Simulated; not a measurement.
Write a Python script for the program, Python API that makes a single point in a Gaussian basis of CH4AlFGe, SMILES [F][Al]1[CH2][GeH2]1. Use: PBE, def2-TZVP basis, multiplicity 1.

```xyz
8

F    -1.5640    0.9089    2.5748
Al   -0.6418    0.4492    1.1332
C     0.9188    0.3987    0.0058
Ge   -0.1700   -0.7262   -1.0188
H     1.2027    1.3428   -0.5087
H     1.8105   -0.1389    0.4519
H    -1.1793   -0.0644   -2.0250
H    -0.2848   -2.2271   -0.6691
```

`run_energy.py`:
```python
"""Electronic structure of the CH4AlFGe molecule."""

from pathlib import Path

import dft as az

GEOMETRY = """
F    -1.56400    0.90890    2.57480
Al   -0.64180    0.44920    1.13320
C     0.91880    0.39870    0.00580
Ge   -0.17000   -0.72620   -1.01880
H     1.20270    1.34280   -0.50870
H     1.81050   -0.13890    0.45190
H    -1.17930   -0.06440   -2.02500
H    -0.28480   -2.22710   -0.66910
"""


def main() -> None:
    ch4alfge = az.Crystal.molecule()
    for line in GEOMETRY.strip().splitlines():
        symbol, *xyz = line.split()
        ch4alfge = ch4alfge.atom(symbol, [float(v) for v in xyz])

    calc = (
        ch4alfge.calculation()
        .basis(gaussian="def2-TZVP")  # atom-centred Gaussian functions
        .functional("PBE")
        .orbitals()
    )
    outcome = calc.run(threads=1, pin="off", runs_dir="ch4alfge_runs")
    rep = outcome.report

    print("reference energy %16.6f eV" % rep["reference_energy_ev"])
    print("total energy     %16.6f eV" % rep["free_energy_ev"])
    print("occupied orbitals outside the frozen core (up, down):", rep["n_occupied"], " frozen:", rep["n_frozen"], " virtual:", rep["n_virtual"])

    lines = Path(rep["orbitals_path"]).read_text().splitlines()
    field_of = lambda key: [line.split("=")[1].strip() for line in lines if line.startswith(key)]
    orbitals = [(27.211386 * float(e), s, float(n)) for e, s, n in zip(field_of("Ene="), field_of("Spin="), field_of("Occup="))]
    homo = max(e for e, _, n in orbitals if n > 0.5)
    lumo = min(e for e, _, n in orbitals if n < 0.5)
    print(f"HOMO {homo:.3f} eV, LUMO {lumo:.3f} eV, gap {lumo - homo:.3f} eV")


if __name__ == "__main__":
    main()
```

```console
$ python run_energy.py
reference energy    -66919.231950 eV
total energy        -66919.231950 eV
occupied orbitals outside the frozen core (up, down): [32, 32]  frozen: 0  virtual: [139, 139]
HOMO -4.225 eV, LUMO -2.834 eV, gap 1.391 eV
```

Total energies depend on the basis set; only differences at equal settings carry meaning. The geometry is a force-field or estimated start, not a minimum of this method, and the basis set is short of its limit. Levels such as HOMO and LUMO are orbital energies: with these approximate functionals they aren't the ionisation energy and electron affinity, and their gap isn't the fundamental gap. The orbitals are restricted, and with so small a gap a broken-symmetry state can lie lower. Hardware and time: 4.7 s on 1 thread of Arm Neoverse V2 (shared host), peak memory 0.25 GiB.

(Lines on the test bed's own set-up are left out of the output.)
